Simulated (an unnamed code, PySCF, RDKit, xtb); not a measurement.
# CH2AlCuN+: a search for the lowest isomer

Only the formula CH2AlCuN+ is given (charge +1). Aim: find the structure of lowest free energy at 298.15 K, then its properties.

Plan: many cheap relaxations first (GFN2-xTB), then density-functional screening, relaxation at PBE0-D3(BJ)/def2-SVP, vibrations and a final energy. The numbers are computed, not measured.

10 further runs of the same task are left out: 1 for a known fault of the program, 9 set aside as unsound or not needed.

**1. Possible bonding patterns**

A program enumerates the bonding patterns with one Lewis structure each (two rings at most, one unusual centre or charged pair), with their diastereomers. O–O, O–halogen and N–halogen bonds and N–N–N chains are not drawn. That gives 70 candidates, of which 1 could not be built in three dimensions.

c007 [NH2+]=[C-][Al+][Cu]; c019 [Al+]1[C@@H]2[Cu-][N@H+]12; c034 [Al]/[CH]=[NH+]\[Cu]; c061 [NH+]#[C][Cu-][AlH+]; c086 [C]=[NH+][AlH][Cu]; c091 [Al]/[NH+]=[CH]/[Cu] (triplet); c099 [AlH+]/[N]=[CH]\[Cu]; c107 [NH2+]=[C]([Al])[Cu]; c128 [AlH+][C]1=[NH+][Cu-]1; c132 [NH+]#[C][Al+][CuH-]; c147 C#[N+][Al+][CuH-]; c148 C=[N][Al+][Cu]; c155 [AlH2][N+]#[C][Cu]; c158 [Cu][N+]1=[CH][AlH]1; c163 [C+]#[N+][Cu-][AlH2]; c175 [NH2+]1[C+]2[Cu-][Al]12; c199 [NH2+]=[C]([Al])[Cu] (triplet); c203 [Al]/[NH+]=[CH]\[Cu] (triplet); c222 [NH-][Al+][CH+][Cu]; c235 C=[N+]([Al])[Cu] (triplet); c243 [CH2+][Al+][N-][Cu]; c259 C=[N+]([Al])[Cu]; c262 [CH]1=[NH+][Cu-][Al+]1; c269 [NH2+]=[C]1[Al+][Cu-]1; c277 [Cu][Al]1[C][NH2+]1; c296 [CH+]=[N+]1[AlH][Cu-]1; c315 [AlH+]/[NH+]=[C-]/[Cu]; c356 [Al]/[CH]=[NH+]\[Cu] (triplet); c366 [Al]/[NH+]=[CH]\[Cu]; c376 [AlH+]/[C-]=[NH+]/[Cu]; c383 [AlH2][N+]1=[C+][Cu-]1; c390 [C]=[NH+][AlH][Cu] (triplet); c404 [C]=[N+]([AlH2])[Cu]; c415 [C+]1=[NH+][Cu-][AlH]1; c426 [Cu][N@@H+]1[CH-][Al+]1; c427 [C]=[N+]([AlH2])[Cu] (triplet); c444 [Cu][N@]1[CH2][Al+]1; c466 [AlH+]/[N]=[CH]/[Cu]; c472 [Al]/[CH]=[NH+]/[Cu]; c487 [CH+]1[Al+][NH][Cu-]1; and 28 more.

Candidates are built by distance geometry, with a force field where one applies, in up to four conformers (letters a to d). 6 starts with atoms placed at random are added, to find patterns that the rules miss.

**2. Cheap relaxation of all starts**

All 86 starts are relaxed the same way. One of them, c598a (enumerated, embedded by distance geometry and UFF), in full:

Input file start.xyz:

```xyz
6
c598a
C     -1.254149     0.683342    -0.902282
Al     1.018764     1.399075    -2.288064
Cu     3.214362     2.243173    -3.347069
N     -0.100125     0.300862    -1.216550
H     -1.704241     1.598661    -1.226651
H      0.245616    -0.613347    -0.869858
```

Run with:

```sh
$ xtb start.xyz --gfn 2 --opt --chrg 1
```

Standard output, cut to the lines that bear on the results:

```text
* xtb version 6.7.1
[...]
          :  # basis functions                  30          :
[...]
          :  # electrons                        24          :
[...]
          :  Hamiltonian                  GFN2-xTB          :
[...]
          :  net charge                          1          :
          :  unpaired electrons                  0          :
[...]
   *** convergence criteria satisfied after 28 iterations ***
[...]
   *** GEOMETRY OPTIMIZATION CONVERGED AFTER 17 ITERATIONS ***
[...]
   *** convergence criteria satisfied after 3 iterations ***
[...]
         ::                     SUMMARY                     ::
         :::::::::::::::::::::::::::::::::::::::::::::::::::::
         :: total energy             -10.528481302935 Eh    ::
         :: gradient norm              0.000755408481 Eh/a0 ::
         :: HOMO-LUMO gap              2.329650916849 eV    ::
         ::.................................................::
         :: SCC energy               -10.603694418341 Eh    ::
         :: -> isotropic ES            0.109054049533 Eh    ::
         :: -> anisotropic ES         -0.011704545436 Eh    ::
         :: -> anisotropic XC         -0.017805369511 Eh    ::
         :: -> dispersion             -0.002446048676 Eh    ::
         :: repulsion energy           0.075213115406 Eh    ::
         :: add. restraining           0.000000000000 Eh    ::
         :: total charge               1.000000000000 e     ::
         :::::::::::::::::::::::::::::::::::::::::::::::::::::
[...]
        12        2.0000           -0.5444655             -14.8157 (HOMO)
        13                         -0.4588524             -12.4860 (LUMO)
[...]
     #   Z          covCN         q      C6AA      α(0)
     1   6 C        2.503    -0.034    28.999     8.796
     2  13 Al       3.056     0.407    92.532    19.602
     3  29 Cu       0.915     0.414   143.690    27.359
     4   7 N        2.552    -0.139    24.046     7.283
     5   1 H        1.525     0.103     1.748     2.064
     6   1 H        0.860     0.249     0.888     1.476
[...]
     #   Z sym  total        # sym  WBO       # sym  WBO       # sym  WBO
 ---------------------------------------------------------------------------
     1   6 C    3.038 --     4 N    1.668     5 H    0.675     2 Al   0.647
     2  13 Al   2.896 --     4 N    1.001     3 Cu   0.949     1 C    0.647
                             5 H    0.272
     3  29 Cu   1.016 --     2 Al   0.949
     4   7 N    3.582 --     1 C    1.668     2 Al   1.001     6 H    0.887
     5   1 H    0.989 --     1 C    0.675     2 Al   0.272
     6   1 H    0.938 --     4 N    0.887
 ---------------------------------------------------------------------------
[...]
molecular dipole:
                 x           y           z       tot (Debye)
 q only:        2.514       2.897      -4.435
   full:        3.610       3.231      -5.008      17.711
molecular quadrupole (traceless):
[...]
          | TOTAL ENERGY              -10.528481302935 Eh   |
          | GRADIENT NORM               0.000755408481 Eh/α |
          | HOMO-LUMO GAP               2.329650916849 eV   |
           -------------------------------------------------
[...]
```

**3. The minima found**

85 of the 86 relaxations converged; 38 ended on a minimum already found. 47 distinct structures remain, the lowest 22 here:

| label | start | SMILES after | spin | energy (kcal/mol) | note |
| --- | --- | --- | --- | --- | --- |
| c148a | drawn | C=[N][Al+][Cu] | singlet | 0.0 |  |
| c155a | drawn | [AlH2][N+]#[C][Cu] | singlet | 7.7 |  |
| c404a | drawn | [AlH2][N+]#[C][Cu] | singlet | 7.8 | bonds changed |
| c987a | drawn and random | C#[N+][AlH][Cu] | singlet | 15.3 |  |
| c034a | drawn | [Cu][Al]1[CH]=[NH+]1 | singlet | 16.1 | bonds changed |
| c882a | drawn | [CH][N][Cu][AlH] ‡ | singlet | 17.8 |  |
| c259a | drawn | [CH2][N]1[Al][Cu]1 ‡ | singlet | 20.5 | bonds changed |
| c901a | drawn | [AlH2][C]#[N+][Cu] | singlet | 20.5 |  |
| c061a | drawn | [NH][C][Cu][AlH] ‡ | singlet | 26.1 |  |
| c962a | drawn | [NH+]#[C][AlH][Cu] | singlet | 31.3 | bonds changed |
| c899 | random | [C][N][AlH][H][Cu] ‡ | singlet | 31.7 |  |
| c844a | drawn | [CH]1[NH][Al][Cu]1 ‡ | singlet | 32.7 |  |
| c163a | drawn | [C][N][AlH]1[H][Cu]1 ‡ | singlet | 33.3 | H-bridged |
| c679 | random | [Al].[CH][N][CuH] ‡ | singlet | 34.6 | loosely bound |
| c132a | drawn | [NH][C][Al][CuH] ‡ | singlet | 38.6 |  |
| c948a | drawn | [AlH][N][CH][Cu] ‡ | singlet | 40.3 | bonds changed |
| c086a | drawn and random | [Cu][Al]1[H][C][NH]1 ‡ | singlet | 42.9 | bonds changed |
| c426a | drawn | N=[CH][Al+][Cu] | singlet | 44.3 | bonds changed |
| c099a | drawn | [AlH+]/[N]=[CH]\[Cu] | singlet | 45.6 |  |
| c775a | drawn | [Al]/[NH+]=[CH]/[Cu] | singlet | 46.3 |  |
| c675a | drawn | [CuH][N]1[CH][Al]1 ‡ | singlet | 47.0 |  |
| c158a | drawn | [Cu][N+]1=[CH][AlH]1 | singlet | 49.8 |  |

‡ marks the bonded skeleton alone, with all bonds drawn single: no Lewis structure was assigned that passes a check against the bond lengths.

GFN2-xTB has no spin polarisation, so it can't rank spin states and is rough for open shells.

**4. Screening with a density functional**

A choice of the minima (the low ones first, few conformers of a pattern, up to a cap) and the lowest that fell apart get a single point at r2SCAN-D4/def2-SVP on the tight-binding geometry, and one at HF/STO-3G for comparison. The lowest singlets are also tried as triplets at the same geometry (label ending in t). The first, c148a:

Input file input.yaml:

```yaml
crystal:
  periodic: [false, false, false]
  atoms:
    - {symbol: C, position_ang: [0.876453, 0.122337, 1.118434]}
    - {symbol: Al, position_ang: [-0.875945, -0.549895, -1.227568]}
    - {symbol: Cu, position_ang: [-2.231041, -1.070517, -3.062736]}
    - {symbol: "N", position_ang: [0.132692, -0.161368, 0.131929]}
    - {symbol: H, position_ang: [0.796302, 1.076011, 1.639239]}
    - {symbol: H, position_ang: [1.628305, -0.574205, 1.489790]}
basis:
  gaussian: {orbitals: def2-SVP}
total_charge: 1
hamiltonian: {xc: r2scan, dispersion: d4}
scf: {lower_state_search: off}
output: {orbitals: {seedname: orbitals}}
```

Run with:

```sh
$ dft run input.yaml --threads 2 --pin off --max-ram 4350MiB --events-out events.jsonl --progress --plain --runs-dir runs
```

Standard output, cut to the lines that bear on the results:

```text
Warning: RAYON_NUM_THREADS=2 ignored (pool sized by the plan → 2); use --threads N
Functional definition: r2SCAN
  name "r2SCAN"
[...]
1023 factors; their error is unknown
[...]
mean field -53777.33610181 eV, -1976.2806501537 hartree, gradient 1.0e-6 eV, S^2 0.000000; 0 other end points of the search recorded, 0 dependent functions left out
reference -53777.33613269 eV, -1976.2806512887 hartree; 28, 28 occupied and 59, 59 virtual orbitals, 1023 factors
Total energy: -53777.36190990 eV, -1976.2815985836 hartree
Checks for a lower state left out: stability, starts, cluster_reference, orbital_swaps, neighbouring_geometries, increment
```

Wall time 1.1 s (2 threads of Intel Xeon 6975P-C (Granite Rapids), shared host).

Relative energies in kcal/mol, each column from its lowest structure that stays in one piece:

| label | SMILES | spin | GFN2-xTB | HF/STO-3G | r2SCAN-D4/def2-SVP |
| --- | --- | --- | --- | --- | --- |
| c155a | [AlH2][N+]#[C][Cu] | singlet | 7.7 | 6.1 | 0.0 |
| c404a | [AlH2][N+]#[C][Cu] | singlet | 7.8 | 6.3 | 0.2 |
| c148a | C=[N][Al+][Cu] | singlet | 0.0 | 57.4 | 4.6 |
| c882a | [CH][N][Cu][AlH] ‡ | singlet | 17.8 | 63.3 | 6.6 |
| c034a | [Cu][Al]1[CH]=[NH+]1 | singlet | 16.1 | 56.8 | 9.8 |
| c259a | [CH2][N]1[Al][Cu]1 ‡ | singlet | 20.5 | 42.2 | 10.0 |
| c901a | [AlH2][C]#[N+][Cu] | singlet | 20.5 | 0.0 | 11.9 |
| c987a | C#[N+][AlH][Cu] | singlet | 15.3 | 53.4 | 18.4 |
| c148at | C=[N][Al+][Cu] | triplet | – | – | 55.0 |
| c155at | [AlH2][N+]#[C][Cu] | triplet | – | – | 79.1 |

‡ marks the bonded skeleton alone, with all bonds drawn single: no Lewis structure was assigned that passes a check against the bond lengths.

**5. Third filter: density-functional geometries**

6 candidates are relaxed at PBE0-D3(BJ)/def2-SVP (chosen among the lowest in one piece). The first, c155a:

Input file input.yaml:

```yaml
crystal:
  periodic: [false, false, false]
  atoms:
    - {symbol: C, position_ang: [-0.957521, 1.046502, -0.301780]}
    - {symbol: Al, position_ang: [0.951066, -1.274362, 0.278847]}
    - {symbol: Cu, position_ang: [-2.150893, 2.501457, -0.661962]}
    - {symbol: "N", position_ang: [-0.235569, 0.166434, -0.084443]}
    - {symbol: H, position_ang: [2.432917, -0.927674, 0.214688]}
    - {symbol: H, position_ang: [0.281260, -2.606005, 0.592390]}
basis:
  gaussian:
    orbitals: def2-SVP
total_charge: 1
magnetization:
  spin_polarized: false
  initial_magnetization: 0
hamiltonian:
  xc: {name: PBE0}
  dispersion: d3bj
scf:
  lower_state_search: off
relax:
  f_tol: 0.003
```

Run with:

```sh
$ dft run input.yaml --threads 2 --pin off --max-ram 4350MiB --events-out events.jsonl --progress --plain --runs-dir runs
```

Standard output, cut to the lines that bear on the results:

```text
Warning: RAYON_NUM_THREADS=2 ignored (pool sized by the plan → 2); use --threads N
[...]
Functional definition: PBE0
  name "PBE0"
[...]
978 factors; integrals over basis functions are off by at most 4.5e-4 eV
[...]
mean field -53767.40791600 eV, -1975.9157960549 hartree, gradient 7.7e-6 eV, S^2 0.000000; 0 other end points of the search recorded, 0 dependent functions left out
[...]
reference -53767.40795101 eV, -1975.9157973414 hartree; 28, 28 occupied and 59, 59 virtual orbitals, 978 factors
relax step   1: F+E_penalty+E_count = -53767.50937834 eV  Δ(F+E_penalty+E_count) = +0.000e0 eV  max|allowed force component| = 7.141e-1 eV/Å  Δτ_max = 0.0000 Å  (15 SCF iters, accepted)
[...]
relax step   6: F+E_penalty+E_count = -53767.57340616 eV  Δ(F+E_penalty+E_count) = -1.369e-6 eV  max|allowed force component| = 1.679e-2 eV/Å  Δτ_max = 0.0025 Å  (15 SCF iters, accepted)
[...]
relax step   7: F+E_penalty+E_count = -53767.57340893 eV  Δ(F+E_penalty+E_count) = -2.769e-6 eV  max|allowed force component| = 2.757e-4 eV/Å  Δτ_max = 0.0004 Å  (15 SCF iters, accepted)
Total energy: -53767.57344275 eV, -1975.9218790510 hartree
Atom 0 at    -0.944431     1.031327    -0.296979 Å, force     0.000121    -0.000246     0.000276 eV/Å
Atom 1 at     0.966384    -1.292402     0.283683 Å, force     0.000132    -0.000173     0.000053 eV/Å
Atom 2 at    -2.111379     2.450593    -0.651576 Å, force    -0.000072     0.000084    -0.000081 eV/Å
Atom 3 at    -0.219316     0.149417    -0.076543 Å, force    -0.000154     0.000268    -0.000251 eV/Å
Atom 4 at     2.455714    -0.828071     0.189710 Å, force    -0.000092    -0.000079     0.000028 eV/Å
Atom 5 at     0.174287    -2.604512     0.589444 Å, force     0.000065     0.000147    -0.000025 eV/Å
Dipole moment:    -0.188514     0.229282    -0.057277 e Å
Checks for a lower state left out: stability, starts, cluster_reference, orbital_swaps, neighbouring_geometries, increment
```

Run time: 7.2 s. Hardware: 2 threads of Intel Xeon 6975P-C (Granite Rapids), shared host.

Energy change by step (eV): 0.0000, -0.0580, -0.0636, -0.0640, -0.0640, -0.0640, -0.0640.

After the run. Bond lengths: C1–Cu3 1.871 Å, C1–N4 1.163 Å, Al2–N4 1.901 Å, Al2–H5 1.563 Å, Al2–H6 1.563 Å. Angles: Cu3–C1–N4 180.0°, C1–N4–Al2 180.0°, N4–Al2–H5 111.0°, N4–Al2–H6 111.0°, H5–Al2–H6 138.1°.

**6. The relaxed candidates**

| label | spin | r2SCAN-D4/def2-SVP (kcal/mol) | PBE0-D3(BJ)/def2-SVP, relaxed (kcal/mol) | time | note |
| --- | --- | --- | --- | --- | --- |
| c404a | singlet | 0.2 | 0.0 | 8.4 s | same minimum as c155a |
| c155a | singlet | 0.0 | 0.0 | 7.2 s |  |
| c148a | singlet | 4.6 | 2.1 | 6.9 s |  |
| c259a | singlet | 10.0 | 6.0 | 18 s | rearranged to [CH2][N]([Al])[Cu] ‡ |
| c034a | singlet | 9.8 | 6.3 | 8.1 s |  |
| c882a | singlet | 6.6 | 8.2 | 8.7 s |  |

‡ marks the bonded skeleton alone, with all bonds drawn single: no Lewis structure was assigned that passes a check against the bond lengths.

c404a: Bond lengths: C1–Cu3 1.871 Å, C1–N4 1.163 Å, Al2–N4 1.901 Å, Al2–H5 1.563 Å, Al2–H6 1.563 Å. Angles: Cu3–C1–N4 180.0°, C1–N4–Al2 180.0°, N4–Al2–H5 110.9°, N4–Al2–H6 111.0°, H5–Al2–H6 138.1°.

c155a: Bond lengths: C1–Cu3 1.871 Å, C1–N4 1.163 Å, Al2–N4 1.901 Å, Al2–H5 1.563 Å, Al2–H6 1.563 Å. Angles: Cu3–C1–N4 180.0°, C1–N4–Al2 180.0°, N4–Al2–H5 111.0°, N4–Al2–H6 111.0°, H5–Al2–H6 138.1°.

c148a: Bond lengths: Al2–Cu3 2.280 Å, C1–N4 1.256 Å, Al2–N4 1.716 Å, C1–H5 1.107 Å, C1–H6 1.107 Å. Angles: Cu3–Al2–N4 180.0°, C1–N4–Al2 180.0°, N4–C1–H5 122.0°, N4–C1–H6 122.0°, H5–C1–H6 116.0°.

c259a: Bond lengths: C1–N4 1.276 Å, Al2–N4 1.962 Å, Cu3–N4 1.908 Å, C1–H5 1.104 Å, C1–H6 1.102 Å. Angles: C1–N4–Al2 134.6°, C1–N4–Cu3 123.2°, Al2–N4–Cu3 102.2°, N4–C1–H5 121.2°, N4–C1–H6 123.4°, H5–C1–H6 115.4°.

**7. Harmonic analysis of the finalists**

The lowest few in one piece go on as finalists (c882a drops out). Harmonic vibrations at PBE0-D3(BJ)/def2-SVP test each finalist and give the zero-point energy and the thermal terms. The first, c155a:

Input file input.yaml:

```yaml
crystal:
  periodic: [false, false, false]
  atoms:
    - {symbol: C, position_ang: [-0.944431, 1.031327, -0.296979]}
    - {symbol: Al, position_ang: [0.966384, -1.292402, 0.283683]}
    - {symbol: Cu, position_ang: [-2.111379, 2.450593, -0.651576]}
    - {symbol: N, position_ang: [-0.219316, 0.149417, -0.076543]}
    - {symbol: H, position_ang: [2.455714, -0.828071, 0.189710]}
    - {symbol: H, position_ang: [0.174287, -2.604512, 0.589444]}
basis:
  gaussian:
    orbitals: def2-SVP
hamiltonian:
  xc: pbe0
  dispersion: d3bj
scf:
  lower_state_search: "off"
total_charge: 1
phonons: {}
```

Run with:

```sh
$ dft run input.yaml --threads 2 --pin off --max-ram 4350MiB --events-out events.jsonl --progress --plain --runs-dir runs
```

Standard output, cut to the lines that bear on the results:

```text
Warning: RAYON_NUM_THREADS=2 ignored (pool sized by the plan → 2); use --threads N
Functional definition: PBE0
  name "PBE0"
[...]
978 factors; integrals over basis functions are off by at most 4.4e-4 eV
[...]
mean field -53767.47117934 eV, -1975.9181209396 hartree, gradient 8.1e-6 eV, S^2 0.000000; 0 other end points of the search recorded, 0 dependent functions left out
[...]
reference -53767.47121316 eV, -1975.9181221827 hartree; 28, 28 occupied and 59, 59 virtual orbitals, 978 factors
[...]
978 factors; integrals over basis functions are off by at most 4.4e-4 eV
mean field -53767.47100050 eV, -1975.9181143675 hartree, gradient 1.3e-6 eV, S^2 0.000000; 0 other end points of the search recorded, 0 dependent functions left out
[...]
reference -53767.47103435 eV, -1975.9181156115 hartree; 28, 28 occupied and 59, 59 virtual orbitals, 978 factors
[...]
978 factors; integrals over basis functions are off by at most 4.4e-4 eV
[...]
reference -53767.47120745 eV, -1975.9181219729 hartree; 28, 28 occupied and 59, 59 virtual orbitals, 978 factors
Total energy: -53767.57344276 eV, -1975.9218790513 hartree
Atom 0 at    -0.944431     1.031327    -0.296979 Å, force     0.000160    -0.000295     0.000285 eV/Å
Atom 1 at     0.966384    -1.292402     0.283683 Å, force     0.000143    -0.000169     0.000052 eV/Å
Atom 2 at    -2.111379     2.450593    -0.651576 Å, force    -0.000073     0.000086    -0.000080 eV/Å
Atom 3 at    -0.219316     0.149417    -0.076543 Å, force    -0.000196     0.000319    -0.000262 eV/Å
Atom 4 at     2.455714    -0.828071     0.189710 Å, force    -0.000094    -0.000080     0.000028 eV/Å
Atom 5 at     0.174287    -2.604512     0.589444 Å, force     0.000060     0.000139    -0.000023 eV/Å
Dipole moment:    -0.188515     0.229283    -0.057277 e Å
Vibrations: 96.45 101.28 281.38 324.24 340.42 547.94 600.29 607.36 722.75 2032.15 2077.86 2329.49 cm⁻¹, zero-point energy 0.623740 eV
Checks for a lower state left out: stability, starts, cluster_reference, orbital_swaps, neighbouring_geometries, increment
```

Wall time 28 s (2 threads of Intel Xeon 6975P-C (Granite Rapids), shared host).

**8. Thermal terms of the finalists**

At 298.15 K and 1 atm, ideal gas, rigid rotor and harmonic oscillator:

| label | SMILES | spin | point group | lowest mode (cm⁻¹) | zero-point (kcal/mol) | G − E (kcal/mol) |
| --- | --- | --- | --- | --- | --- | --- |
| c155a | [AlH2][N+]#[C][Cu] | singlet | C2v | 96 | 14.4 | -4.1 |
| c148a | C=[N][Al+][Cu] | singlet | C2v | 84 | 19.3 | 0.8 |
| c259a | [CH2][N]([Al])[Cu] ‡ | singlet | Cs | 14i | 19.5 | 1.2 |
| c034a | [Cu][Al]1[CH]=[NH+]1 | singlet | Cs | 106 | 20.2 | 1.5 |

‡ marks the bonded skeleton alone, with all bonds drawn single: no Lewis structure was assigned that passes a check against the bond lengths.

c259a keeps an imaginary mode, a small one that points to a nearly free motion; the harmonic terms are rough for it.

**9. Energies at the top level**

Single points at CCSD(T)/def2-TZVP on the refined geometries decide the order.

c155a, CCSD(T)/def2-TZVP:

Input file input.yaml:

```yaml
crystal:
  periodic: [false, false, false]
  atoms:
    - symbol: C
      position_ang: [-0.944431, 1.031327, -0.296979]
    - symbol: Al
      position_ang: [0.966384, -1.292402, 0.283683]
    - symbol: Cu
      position_ang: [-2.111379, 2.450593, -0.651576]
    - symbol: N
      position_ang: [-0.219316, 0.149417, -0.076543]
    - symbol: H
      position_ang: [2.455714, -0.828071, 0.189710]
    - symbol: H
      position_ang: [0.174287, -2.604512, 0.589444]
basis:
  gaussian:
    orbitals: def2-TZVP
total_charge: 1
correlation:
  method: ccsd_t
  frozen_orbitals: {C: 1, "N": 1, H: 0, Al: 5, Cu: 5}
```

Run with:

```sh
$ dft run input.yaml --threads 2 --pin off --max-ram 4350MiB --events-out events.jsonl --progress --plain --runs-dir runs
```

Standard output, cut to the lines that bear on the results:

```text
Warning: RAYON_NUM_THREADS=2 ignored (pool sized by the plan → 2); use --threads N
Functional definition: HF
  name "HF"
[...]
1195 factors; integrals over basis functions are off by at most 9.4e-4 eV
[...]
mean field -53720.73148099 eV, -1974.2004687069 hartree, gradient 1.9e-6 eV, S^2 0.000000; 0 other end points of the search recorded, 0 dependent functions left out
12 core orbitals not correlated, not the lowest: weight in the atoms' cores, before any rotation towards them, 1.000 or more for the frozen orbitals, at most 0.000 for the correlated occupied ones
reference -53720.73148099 eV, -1974.2004687069 hartree; 16, 16 occupied and 128, 128 virtual orbitals, 1195 factors
second order -29.20993011 eV of doubles, -0.00000000 eV of singles
cycle   1  -24.64264423 eV  change     4.6e0 eV  update   2.3e-1
[...]
cycle  16  -26.75733286 eV  change    7.9e-6 eV  update   6.5e-6
perturbative correction -0.94068196 eV, -0.0345694246 hartree
Total energy: -53748.42949582 eV, -1975.2183519774 hartree
```

Run time: 15 s. Hardware: 2 threads of Intel Xeon 6975P-C (Granite Rapids), shared host; peak memory 1.3 GiB.

(Part 1 of 2 ends here.)
